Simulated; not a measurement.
# GaMo: a trial structure relaxed, part 3 of 3

The task: take a trial cell of GaMo to zero force and stress.

DFT PBE, scalar-relativistic, plane waves, PAW.

### Step 4. Spin check on a coarse mesh

File input.yaml:

```yaml
crystal:
  lattice:
    - [2.8885602897, 0.0, 0.0]
    - [-1.4442801449, 2.5015665913, 0.0]
    - [0.0, 0.0, 8.6660003736]
  atoms:
    - { symbol: Ga, position: [0.3333333333, 0.6666666667, 0.25] }
    - { symbol: Ga, position: [0.6666666667, 0.3333333333, 0.75] }
    - { symbol: Mo, position: [0.0, 0.0, 0.0], spin: 1.0 }
    - { symbol: Mo, position: [0.0, 0.0, 0.5], spin: 1.0 }
basis:
  ecutwfc: 420
kpoints:
  mp_grid: { grid: [6, 6, 2] }
hamiltonian:
  xc: pbe
scf:
  occupations: { method: gaussian, width: 0.1 }
  lower_state_search: "off"
output:
  forces: true
  stress: true
  eigenvalues: true
  populations: true
magnetization:
  spin_polarized: true
```

Started as:

```
$ dft run input.yaml --threads 1 --pin off --max-ram 2560MiB --backend cpu --events-out ev --progress --plain --runs-dir out
```

What it wrote, shortened:

```text
[...]
SCF converged after 17 iterations
Magnetization: 0.0000 μB (27.0000 up, 27.0000 down)
Absolute magnetization: 0.0000 μB (∫|ρ↑−ρ↓|, with the PAW one-centre terms)
Spin contamination: 0.0000 ħ² per cell (⟨S²⟩ above its minimum at these occupations)
[...]
       -1.247805       0.000000       0.000000
        0.000000      -1.247805       0.000000
        0.000000       0.000000       2.120727
  P = ⅓ Tr σ = -0.1250 GPa (-1.250 kbar)
--- Band table (eV; the first three rows and the last of 28) ---
[...]
--- Löwdin populations: 4 sites ---
  site symbol       q [e]    m [muB]
     0     Ga     13.2379    -0.0000
     1     Ga     13.2379    -0.0000
     2     Mo     13.6887     0.0000
     3     Mo     13.6887     0.0000
  spilling = 0.002721 (of n_electrons = 54.000000)
```

Run time: 3.5 s. Hardware: 1 thread of INTEL XEON PLATINUM 8581C at 2.30GHz (Emerald Rapids), shared host; peak memory 0.39 GiB.

By site:

```csv
atom,Löwdin electrons
Ga1,13.24
Ga2,13.24
Mo3,13.69
Mo4,13.69
```

The same cell is solved with trial moments on Mo. The largest site moment that stays is 0.00 μB and the cell's total 0.00 μB. The workflow keeps spin only above 0.25 μB on a site, so the next run goes without spin.

### Step 5. Relaxation on the finer mesh

The end of the coarse run is made exact in the group found at a tolerance of 0.06 Å and reduced to its primitive cell.

File input.yaml:

```yaml
crystal:
  lattice:
    - [2.8885602897, 0.0, 0.0]
    - [-1.4442801449, 2.5015665913, 0.0]
    - [0.0, 0.0, 8.6660003736]
  atoms:
    - { symbol: Ga, position: [0.3333333333, 0.6666666667, 0.25] }
    - { symbol: Ga, position: [0.6666666667, 0.3333333333, 0.75] }
    - { symbol: Mo, position: [0.0, 0.0, 0.0] }
    - { symbol: Mo, position: [0.0, 0.0, 0.5] }
basis:
  ecutwfc: 420
kpoints:
  mp_grid: { grid: [18, 18, 6] }
hamiltonian:
  xc: pbe
scf:
  occupations: { method: gaussian, width: 0.1 }
output:
  forces: true
  stress: true
  eigenvalues: true
  write_density: true
  write_potential: true
  elf: true
  volumetric_format: npy
relax:
  adjacent_minimum: "off"
  f_tol: 0.01
  max_steps: 80
  cell: { stress_tol: 0.05 }
```

Started as:

```
$ dft run input.yaml --threads 1 --pin off --max-ram 2560MiB --backend cpu --events-out ev --progress --plain --runs-dir out
```

What it wrote:

```text
Warning: RAYON_NUM_THREADS=1 ignored (pool sized by the plan → 1); use --threads N
[... 9 set-up lines as earlier in the session ...]
Crystal: 4 atoms, lattice volume = 62.620 Å³
Basis set: ecut = 420 eV, 1253 PW (Γ), exchange–correlation on 40×40×120 points (8 copies of the dense FFT grid, shifted against one another)
Bands: 33, of which v1, the nominal top of the filled ones, is band 27 counted from 1 (26 counted from 0)
[... 2 set-up lines as earlier in the session ...]
k-points: 148 of 1944
[... 8 set-up lines as earlier in the session ...]
SCF iter   1: F=—  HF=-17478.056504 eV  |F-HF|=—  |Δ(HF+E_count)|=         —  Δρ=5.31e-3  dr2=1.08e-2  ethr=1.77e-3  ⟨swp⟩=5.6  Hψ=18461  notcnv=0  defer=5
preconditioner: auto → Kerker (q_TF=auto, 2.662 Å⁻¹)  [metal: Δε(μ)=0.023 eV  Ē_g=11.479 eV  σ=0.100 eV  W_gap=0.13  n_scr=24 (ndim 8)  ℏωp=28.9 eV  f_vac=0.000  D(μ)=2.88/eV (n_scr^D=24)]
SCF iter   2: F=—  HF=-17478.057258 eV  |F-HF|=—  |Δ(HF+E_count)|=   7.54e-4  Δρ=3.08e-3  dr2=3.63e-3  ethr=2.00e-5  ⟨swp⟩=1.8  Hψ=6896  notcnv=0  defer=6
SCF iter   3: F=—  HF=-17478.056905 eV  |F-HF|=—  |Δ(HF+E_count)|=   3.54e-4  Δρ=6.75e-4  dr2=2.51e-4  ethr=6.71e-6  ⟨swp⟩=2.0  Hψ=7444  notcnv=0  defer=6
SCF iter   4: F=—  HF=-17478.056704 eV  |F-HF|=—  |Δ(HF+E_count)|=   2.00e-4  Δρ=2.76e-4  dr2=3.78e-5  ethr=4.65e-7  ⟨swp⟩=2.0  Hψ=7393  notcnv=0  defer=6
SCF iter   5: F=—  HF=-17478.056702 eV  |F-HF|=—  |Δ(HF+E_count)|=   1.92e-6  Δρ=6.42e-5  dr2=2.26e-6  ethr=7.01e-8  ⟨swp⟩=2.1  Hψ=5885  notcnv=0  defer=6
SCF iter   6: F=-17478.056702 eV  HF=-17478.056702 eV  |F-HF|=1.80e-8  |Δ(HF+E_count)|=   3.13e-7  Δρ=1.31e-5  dr2=8.79e-8  ethr=1.85e-10  ⟨swp⟩=8.9  Hψ=33873  notcnv=0
SCF 1 converged in 6 iterations: F = -17478.056702 eV  dr2 = 8.79e-8
relax step   1: F+E_penalty+E_count = -17478.05670208 eV  Δ(F+E_penalty+E_count) = +0.000e0 eV  max|allowed force component| = 9.946e-17 eV/Å  Δτ_max = 0.0000 Å  P = -0.196 GPa  Ω = 62.620 Å³  (6 SCF iters, dr2 threshold 1.00e-7 eV, accepted)
Crystal: 4 atoms, lattice volume = 62.187 Å³
Basis set: ecut = 420 eV, 1241 PW (Γ), exchange–correlation on 40×40×120 points (8 copies of the dense FFT grid, shifted against one another)
[... 2 set-up lines as earlier in the session ...]
iter 1 solved again at ethr=1.48e-6 eV; its pass at ethr=3.10e-3 eV (dr2=8.01e-4 eV) is discarded
SCF iter   1: F=—  HF=-17478.059652 eV  |F-HF|=—  |Δ(HF+E_count)|=         —  Δρ=1.53e-3  dr2=9.07e-4  ethr=1.48e-6  ⟨swp⟩=2.0  Hψ=26602  notcnv=0
preconditioner: auto → Kerker (q_TF=auto, 2.665 Å⁻¹)  [metal: Δε(μ)=0.002 eV  Ē_g=11.468 eV  σ=0.100 eV  W_gap=0.01  n_scr=24 (ndim 8)  ℏωp=29.0 eV  f_vac=0.000  D(μ)=2.78/eV (n_scr^D=24)]
SCF iter   2: F=—  HF=-17478.059606 eV  |F-HF|=—  |Δ(HF+E_count)|=   4.52e-5  Δρ=9.18e-4  dr2=3.76e-4  ethr=1.48e-6  ⟨swp⟩=1.0  Hψ=4884  notcnv=0
SCF iter   3: F=—  HF=-17478.059576 eV  |F-HF|=—  |Δ(HF+E_count)|=   3.06e-5  Δρ=9.64e-5  dr2=4.45e-6  ethr=6.97e-7  ⟨swp⟩=2.0  Hψ=5670  notcnv=0
iter 4 did not close the SCF: its close was put off for the readings that it lacked (scf_convergence_deferred on its scf_iter line)
SCF iter   4: F=-17478.059575 eV  HF=-17478.059576 eV  |F-HF|=3.26e-7  |Δ(HF+E_count)|=   6.98e-8  Δρ=1.90e-5  dr2=1.14e-7  ethr=8.24e-9  ⟨swp⟩=2.0  Hψ=7839  notcnv=0
iter 5 did not close the SCF: its close was put off for the readings that it lacked (scf_convergence_deferred on its scf_iter line)
SCF iter   5: F=-17478.059576 eV  HF=-17478.059576 eV  |F-HF|=1.12e-7  |Δ(HF+E_count)|=   8.02e-8  Δρ=9.61e-6  dr2=7.43e-8  ethr=2.10e-10  ⟨swp⟩=2.1  Hψ=8368  notcnv=0
SCF iter   6: F=-17478.059576 eV  HF=-17478.059576 eV  |F-HF|=2.27e-8  |Δ(HF+E_count)|=   2.37e-8  Δρ=4.34e-6  dr2=1.80e-8  ethr=1.38e-10  ⟨swp⟩=5.8  Hψ=28863  notcnv=0
SCF 2 converged in 6 iterations: F = -17478.059576 eV  dr2 = 1.80e-8
relax step   2: F+E_penalty+E_count = -17478.05957567 eV  Δ(F+E_penalty+E_count) = -2.874e-3 eV  max|allowed force component| = 5.320e-17 eV/Å  Δτ_max = 0.0000 Å  P = +0.916 GPa  Ω = 62.187 Å³  energy of the carried Pulay correction = +1.833e-4 eV  (6 SCF iters, dr2 threshold 4.00e-7 eV, accepted)
Crystal: 4 atoms, lattice volume = 62.680 Å³
iter 1 solved again at ethr=2.85e-7 eV; its pass at ethr=3.10e-3 eV (dr2=1.54e-4 eV) is discarded
SCF iter   1: F=—  HF=-17478.060726 eV  |F-HF|=—  |Δ(HF+E_count)|=         —  Δρ=5.33e-4  dr2=1.13e-4  ethr=2.85e-7  ⟨swp⟩=3.1  Hψ=24834  notcnv=0
preconditioner: auto → Kerker (q_TF=auto, 2.661 Å⁻¹)  [metal: Δε(μ)=0.002 eV  Ē_g=11.434 eV  σ=0.100 eV  W_gap=0.01  n_scr=24 (ndim 8)  ℏωp=28.9 eV  f_vac=0.000  D(μ)=2.82/eV (n_scr^D=24)]
SCF iter   2: F=—  HF=-17478.060733 eV  |F-HF|=—  |Δ(HF+E_count)|=   6.84e-6  Δρ=3.30e-4  dr2=4.25e-5  ethr=2.09e-7  ⟨swp⟩=1.0  Hψ=4884  notcnv=0
SCF iter   3: F=—  HF=-17478.060731 eV  |F-HF|=—  |Δ(HF+E_count)|=   1.72e-6  Δρ=3.02e-5  dr2=4.02e-7  ethr=7.87e-8  ⟨swp⟩=2.0  Hψ=5815  notcnv=0
iter 4 did not close the SCF: its close was put off for the readings that it lacked (scf_convergence_deferred on its scf_iter line)
SCF iter   4: F=-17478.060731 eV  HF=-17478.060731 eV  |F-HF|=1.33e-7  |Δ(HF+E_count)|=   1.43e-7  Δρ=1.35e-5  dr2=4.74e-8  ethr=7.45e-10  ⟨swp⟩=2.0  Hψ=8238  notcnv=0
iter 5 did not close the SCF: its close was put off for the readings that it lacked (scf_convergence_deferred on its scf_iter line)
SCF iter   5: F=-17478.060731 eV  HF=-17478.060731 eV  |F-HF|=1.43e-8  |Δ(HF+E_count)|=   4.59e-8  Δρ=3.56e-6  dr2=9.11e-9  ethr=8.77e-11  ⟨swp⟩=2.0  Hψ=7427  notcnv=0
SCF iter   6: F=-17478.060731 eV  HF=-17478.060731 eV  |F-HF|=1.41e-9  |Δ(HF+E_count)|=   4.15e-9  Δρ=1.08e-6  dr2=1.38e-9  ethr=1.69e-11  ⟨swp⟩=4.9  Hψ=27385  notcnv=0
SCF 3 converged in 6 iterations: F = -17478.060731 eV  dr2 = 1.38e-9
relax step   3: F+E_penalty+E_count = -17478.06073095 eV  Δ(F+E_penalty+E_count) = -1.155e-3 eV  max|allowed force component| = 5.898e-17 eV/Å  Δτ_max = 0.0000 Å  P = -0.470 GPa  Ω = 62.680 Å³  energy of the carried Pulay correction = -9.915e-7 eV  (6 SCF iters, dr2 threshold 4.00e-7 eV, accepted)
Crystal: 4 atoms, lattice volume = 62.512 Å³
iter 1 solved again at ethr=6.90e-8 eV; its pass at ethr=3.10e-3 eV (dr2=3.73e-5 eV) is discarded
SCF iter   1: F=—  HF=-17478.061052 eV  |F-HF|=—  |Δ(HF+E_count)|=         —  Δρ=2.10e-4  dr2=2.76e-5  ethr=6.90e-8  ⟨swp⟩=2.2  Hψ=21608  notcnv=0
preconditioner: auto → Kerker (q_TF=auto, 2.663 Å⁻¹)  [metal: Δε(μ)=0.004 eV  Ē_g=11.448 eV  σ=0.100 eV  W_gap=0.02  n_scr=24 (ndim 8)  ℏωp=29.0 eV  f_vac=0.000  D(μ)=2.82/eV (n_scr^D=24)]
SCF iter   2: F=—  HF=-17478.061058 eV  |F-HF|=—  |Δ(HF+E_count)|=   5.69e-6  Δρ=1.23e-4  dr2=9.42e-6  ethr=5.11e-8  ⟨swp⟩=1.0  Hψ=4892  notcnv=0
iter 3 did not close the SCF: its close was put off for the readings that it lacked (scf_convergence_deferred on its scf_iter line)
SCF iter   3: F=-17478.061056 eV  HF=-17478.061057 eV  |F-HF|=7.32e-8  |Δ(HF+E_count)|=   1.46e-6  Δρ=1.59e-5  dr2=1.62e-7  ethr=1.74e-8  ⟨swp⟩=2.0  Hψ=5714  notcnv=0
iter 4 did not close the SCF: its close was put off for the readings that it lacked (scf_convergence_deferred on its scf_iter line)
SCF iter   4: F=-17478.061056 eV  HF=-17478.061057 eV  |F-HF|=3.81e-8  |Δ(HF+E_count)|=   1.45e-9  Δρ=7.83e-6  dr2=2.30e-8  ethr=2.99e-10  ⟨swp⟩=2.0  Hψ=7651  notcnv=0
iter 5 did not close the SCF: its close was put off for the readings that it lacked (scf_convergence_deferred on its scf_iter line)
SCF iter   5: F=-17478.061057 eV  HF=-17478.061057 eV  |F-HF|=6.89e-9  |Δ(HF+E_count)|=   9.05e-9  Δρ=1.65e-6  dr2=8.87e-10  ethr=4.26e-11  ⟨swp⟩=2.0  Hψ=7586  notcnv=0
SCF iter   6: F=-17478.061057 eV  HF=-17478.061057 eV  |F-HF|=4.66e-10  |Δ(HF+E_count)|=   2.70e-9  Δρ=6.74e-7  dr2=2.07e-10  ethr=1.64e-12  ⟨swp⟩=4.4  Hψ=25137  notcnv=0
SCF 4 converged in 6 iterations: F = -17478.061057 eV  dr2 = 2.07e-10
relax step   4: F+E_penalty+E_count = -17478.06105652 eV  Δ(F+E_penalty+E_count) = -3.256e-4 eV  max|allowed force component| = 4.626e-17 eV/Å  Δτ_max = 0.0000 Å  P = +0.008 GPa  Ω = 62.512 Å³  energy of the carried Pulay correction = +5.771e-5 eV  (6 SCF iters, dr2 threshold 4.00e-7 eV, accepted)
Initial wavefunctions: pseudopotential atomic-orbital guess (no wavefunctions were taken with the density)
iter 1 solved again at ethr=1.39e-8 eV; its pass at ethr=3.10e-3 eV (dr2=7.48e-6 eV) is discarded
SCF iter   1: F=—  HF=-17478.061000 eV  |F-HF|=—  |Δ(HF+E_count)|=         —  Δρ=1.70e-5  dr2=2.67e-8  ethr=1.39e-8  ⟨swp⟩=3.3  Hψ=31616  notcnv=0
preconditioner: auto → Kerker (q_TF=auto, 2.663 Å⁻¹)  [metal: Δε(μ)=0.002 eV  Ē_g=11.447 eV  σ=0.100 eV  W_gap=0.01  n_scr=24 (ndim 8)  ℏωp=29.0 eV  f_vac=0.000  D(μ)=2.83/eV (n_scr^D=24)]
SCF iter   2: F=—  HF=-17478.061007 eV  |F-HF|=—  |Δ(HF+E_count)|=   6.91e-6  Δρ=9.14e-6  dr2=8.03e-9  ethr=4.94e-11  ⟨swp⟩=2.1  Hψ=8684  notcnv=0
SCF iter   3: F=—  HF=-17478.061007 eV  |F-HF|=—  |Δ(HF+E_count)|=   9.34e-9  Δρ=1.16e-6  dr2=2.08e-10  ethr=1.49e-11  ⟨swp⟩=2.0  Hψ=7801  notcnv=0
SCF iter   4: F=—  HF=-17478.061007 eV  |F-HF|=—  |Δ(HF+E_count)|=  3.64e-10  Δρ=4.24e-7  dr2=5.90e-11  ethr=1.00e-12  ⟨swp⟩=2.1  Hψ=7831  notcnv=0
iter 5 did not close the SCF: its close was put off for the readings that it lacked (scf_convergence_deferred on its scf_iter line)
SCF iter   5: F=-17478.061007 eV  HF=-17478.061007 eV  |F-HF|=0.00e0  |Δ(HF+E_count)|=    0.00e0  Δρ=1.27e-7  dr2=5.54e-12  ethr=1.00e-12  ⟨swp⟩=1.0  Hψ=4884  notcnv=0
iter 6 did not close the SCF: its close was put off for the readings that it lacked (scf_convergence_deferred on its scf_iter line)
SCF iter   6: F=-17478.061007 eV  HF=-17478.061007 eV  |F-HF|=3.64e-12  |Δ(HF+E_count)|=    0.00e0  Δρ=2.62e-8  dr2=3.67e-13  ethr=1.00e-12  ⟨swp⟩=1.0  Hψ=4884  notcnv=0
iter 7 did not close the SCF: its close was put off for the readings that it lacked (scf_convergence_deferred on its scf_iter line)
SCF iter   7: F=-17478.061007 eV  HF=-17478.061007 eV  |F-HF|=0.00e0  |Δ(HF+E_count)|=    0.00e0  Δρ=6.24e-9  dr2=4.71e-14  ethr=1.00e-12  ⟨swp⟩=1.0  Hψ=4884  notcnv=0
iter 8 did not close the SCF: its close was put off for the readings that it lacked (scf_convergence_deferred on its scf_iter line)
SCF iter   8: F=-17478.061007 eV  HF=-17478.061007 eV  |F-HF|=0.00e0  |Δ(HF+E_count)|=  7.28e-12  Δρ=1.29e-9  dr2=2.43e-15  ethr=1.00e-12  ⟨swp⟩=1.0  Hψ=4884  notcnv=0
SCF iter   9: F=-17478.061007 eV  HF=-17478.061007 eV  |F-HF|=3.64e-12  |Δ(HF+E_count)|=    0.00e0  Δρ=3.24e-10  dr2=2.91e-17  ethr=1.00e-12  ⟨swp⟩=2.0  Hψ=12696  notcnv=0
SCF 5 converged in 9 iterations: F = -17478.061007 eV  dr2 = 2.91e-17
relax step   5: F+E_penalty+E_count = -17478.06100696 eV  Δ(F+E_penalty+E_count) = +4.955e-5 eV  max|allowed force component| = 4.626e-17 eV/Å  Δτ_max = 0.0000 Å  P = +0.008 GPa  Ω = 62.512 Å³  stress off target by 2.90e-2 GPa  SCF on the basis re-selected at this cell (its energy is not comparable with the rows above)  (9 SCF iters)
basis re-selected at this cell: Δ(F+E_penalty+E_count) = +4.955e-5 eV, ΔP = -0.000 GPa vs the last step (what re-selecting the basis moved, of the pressure what is left beyond the Pulay correction that the steps carried, after the strain that the cell walked since its last selection, with what the two solves' SCF thresholds leave and, on support functions, any second-order correction that the steps lacked; it is no measure of the basis error at this ecutwfc). This SCF's stress stands 2.90e-2 GPa from its target on what of the cell is left free (relax.cell.stress_tol is 5.00e-2 GPa) and its largest allowed force component is 4.63e-17 eV/Å (relax.f_tol is 1.00e-2 eV/Å): within both
SCF converged after 9 iterations
Free energy (F): -17478.061007 eV
Harris-Foulkes:  -17478.061007 eV  (|F-HF|=3.64e-12)
Internal energy: -17478.046876 eV  (E = F + TS)
E sigma→0 (E₀):  -17478.053942 eV
Entropy (-TS):   -0.014131 eV (-3.533 meV/atom)
Fermi energy:    16.505224 eV
--- Per-component energies (eV) ---
  E_band       = -123.911837
  E_kinetic    = 1113.602569
  E_local      = -4866.045811  (includes V_loc(G=0)·N_el)
  E_nonlocal   = 1132.438656
  E_hartree    = 2087.826195
  E_xc         = -506.421508
  E_vxc        = -575.632584  (∫ρ·V_xc dr)
  E_paw        = -10376.613545  (= ΣΔE_a)
  E_vpaw       = -1103.926881  (= ΣTr[D̂ρ^β])
  E_aug_tail   = -0.000176  (compensation charges beyond the density's cutoff)
  E_ewald      = -6062.833256
  E_smearing   = -0.014131  (= −TS)
  E_closure    = 0.000000  (closes the sum)
  Σ components = -17478.061007   (vs F -17478.061007, Δ=0.00e0)
--- Forces (eV/Å), atoms counted from 1 ---
  atom   1  Ga     0.00000000     0.00000000     0.00000000
  atom   2  Ga    -0.00000000    -0.00000000    -0.00000000
  atom   3  Mo     0.00000000     0.00000000     0.00000000
  atom   4  Mo     0.00000000     0.00000000     0.00000000
  max |Σ_I F_I| component: 4.21e-29 eV/Å
--- Stress (GPa, compression-positive) ---
       -0.002473       0.000000      -0.000000
        0.000000      -0.002473       0.000000
       -0.000000       0.000000       0.028986
  P = ⅓ Tr σ = 0.0080 GPa (0.080 kbar)
--- Band table (eV; the first three rows and the last of 148) ---
  k-point 0: bands = ["-44.4596", "-44.4593", "-18.6966", "-18.6820", "-18.0074", "-18.0074", "-18.0072", "-18.0072", "1.7895", "1.7897", "1.7897", "1.7950", "1.7950", "1.8002", "2.0019", "2.0019", "2.0134", "2.0134", "5.8620", "7.1547", "10.3731", "12.6503", "14.2889", "14.9144", "15.9142", "15.9142", "16.0137", "16.0137", "17.9858", "17.9858", "18.1393", "18.1393", "21.8666"]
  k-point 1: bands = ["-44.4596", "-44.4593", "-18.6956", "-18.6830", "-18.0073", "-18.0073", "-18.0072", "-18.0072", "1.7901", "1.7901", "1.7902", "1.7946", "1.7946", "1.7995", "2.0026", "2.0026", "2.0126", "2.0126", "5.9238", "7.0221", "10.5732", "12.5358", "14.3041", "14.8207", "15.9209", "15.9209", "16.0071", "16.0071", "17.9954", "17.9954", "18.1283", "18.1283", "22.1334"]
  k-point 2: bands = ["-44.4595", "-44.4594", "-18.6929", "-18.6857", "-18.0073", "-18.0073", "-18.0072", "-18.0072", "1.7910", "1.7910", "1.7922", "1.7937", "1.7937", "1.7976", "2.0048", "2.0048", "2.0105", "2.0105", "6.1034", "6.7168", "11.0664", "12.1918", "14.3551", "14.6259", "15.9392", "15.9392", "15.9890", "15.9890", "18.0220", "18.0220", "18.0987", "18.0987", "22.8409"]
  k-point 147: bands = ["-44.3217", "-44.3217", "-18.6068", "-18.6068", "-18.6056", "-18.6056", "-18.5320", "-18.5320", "1.8572", "1.8572", "1.8611", "1.8611", "1.8846", "1.8846", "1.8866", "1.8866", "2.0058", "2.0058", "12.1717", "12.1717", "13.1835", "13.1835", "14.0521", "14.0521", "14.3489", "14.3489", "15.2230", "15.2230", "18.7439", "18.7439", "18.8245", "18.8245", "19.2057"]
--- Relaxed structure (4 steps of the walk, 4 accepted, 1 SCFs on fresh bases) ---
  F+E_penalty+E_count = -17478.06100696 eV   max|allowed force component| = 4.626e-17 eV/Å   (the final SCF, on the basis selected at the relaxed cell)
  cell:  # Å, volume = 62.5124 Å³
    - [2.8743645897300527, 2.872555847308704e-11, -1.7390223382359606e-19]
    - [-1.4371822948899038, 2.489272754430299, 8.695111691330111e-20]
    - [-5.217259368418982e-19, -7.00493112147526e-33, 8.73678478061539]
  atoms:
    - { symbol: Ga, position: [0.3333333333333333, 0.6666666666666666, 0.24999999999999997] }
    - { symbol: Ga, position: [0.6666666666666666, 0.3333333333333333, 0.75] }
    - { symbol: Mo, position: [-3.2796120933433927e-35, 1.8445270154505896e-35, 6.944992864926354e-37] }
    - { symbol: Mo, position: [-9.62964972193618e-35, 8.821650944048098e-36, 0.49999999999999994] }
```

Wall time 38 s (1 thread of INTEL XEON PLATINUM 8581C at 2.30GHz (Emerald Rapids), shared host); peak memory 0.56 GiB.

Relaxation path:

```csv
step,E - E(step 1) (eV/cell),largest force component (eV/Å),pressure (GPa),volume (Å³)
1,0.0000,0.0000,-0.20,62.62
2,-0.0029,0.0000,0.92,62.19
3,-0.0040,0.0000,-0.47,62.68
4,-0.0044,0.0000,0.01,62.51
5,-0.0043,0.0000,0.01,62.51
```

Step 1 is the start. Step 5 repeats the geometry before it on a plane-wave basis chosen anew for that cell, so its energy need not be comparable with the rows above.

|  | before | after | change |
| --- | --- | --- | --- |
| a (Å) | 2.889 | 2.874 | -0.5 % |
| b (Å) | 2.889 | 2.874 | -0.5 % |
| c (Å) | 8.666 | 8.737 | +0.8 % |
| volume (Å³/atom) | 15.65 | 15.63 | -0.2 % |
| shortest distance (Å) | 2.734 | 2.743 | +0.3 % |
| space group (0.01 Å) | P6_3/mmc | P6_3/mmc | same |

The run keeps the 24 symmetry operations of the start, so it could not have lowered the symmetry.

Density in a lattice plane of the grid's cell (edges 2.87 and 8.74 Å, at 0.000 of the third edge), which holds Mo.

Ten even steps from '0' (0.19 e/Å³) to '9' (6.31 e/Å³):
```
86100016
11000001
00000000
00000000
00000000
00000000
00000000
11000001
86100016
99300039
86100016
11000001
00000000
00000000
00000000
00000000
00000000
11000001
86100016
99300039
```
Columns run along the first of these edges and rows up along the second, over one cell in 8 and 20 even steps from the bottom left corner. Atoms in the plane (fractional): Mo at (1.00, 0.00), Mo at (1.00, 0.50).

ELF in the same plane.

Ten even steps from '0' (0.19) to '9' (0.72):
```
99402049
63014103
11233321
33211123
43111113
33211123
11233321
63014103
99402049
18812188
99402049
63014103
11233321
33211123
43111113
33211123
11233321
63014103
99402049
18812188
```
Columns run along the first of these edges and rows up along the second, over one cell in 8 and 20 even steps from the bottom left corner. Atoms in the plane (fractional): Mo at (1.00, 0.00), Mo at (1.00, 0.50).

Both are smooth fields of the valence electrons: close to the nuclei they are not physical.

The highest ELF values outside the cores: 0.57 beside Ga, off the lines to its neighbours, 1.4 Å from Ga.

### Step 6. What came out

The summary covers parts 1 to 3. Changes of volume or cell count from the first structure of part 1.

```
                              quantity                                                                       value
symmetry at the end (tolerance 0.05 Å)                                              space group P6_3/mmc (No. 194)
                     conventional cell  a = 2.874 Å, b = 2.874 Å, c = 8.737 Å, α = 90.00°, β = 90.00°, γ = 120.00°
                                volume                                                               15.63 Å³/atom
              energy over the elements                                                               +0.01 eV/atom
                       gap on the mesh                                                                none (metal)
```

**Reading.** The space group P6_3/mmc (No. 194) is kept, and the volume per atom shrinks by 5.1 % from the first guess. The formation energy of this structure is too near zero to say whether it is bound against the elements. No finished test with a distortion of lower symmetry is shown, so the end may be a saddle point. Other magnetic orders were not searched.
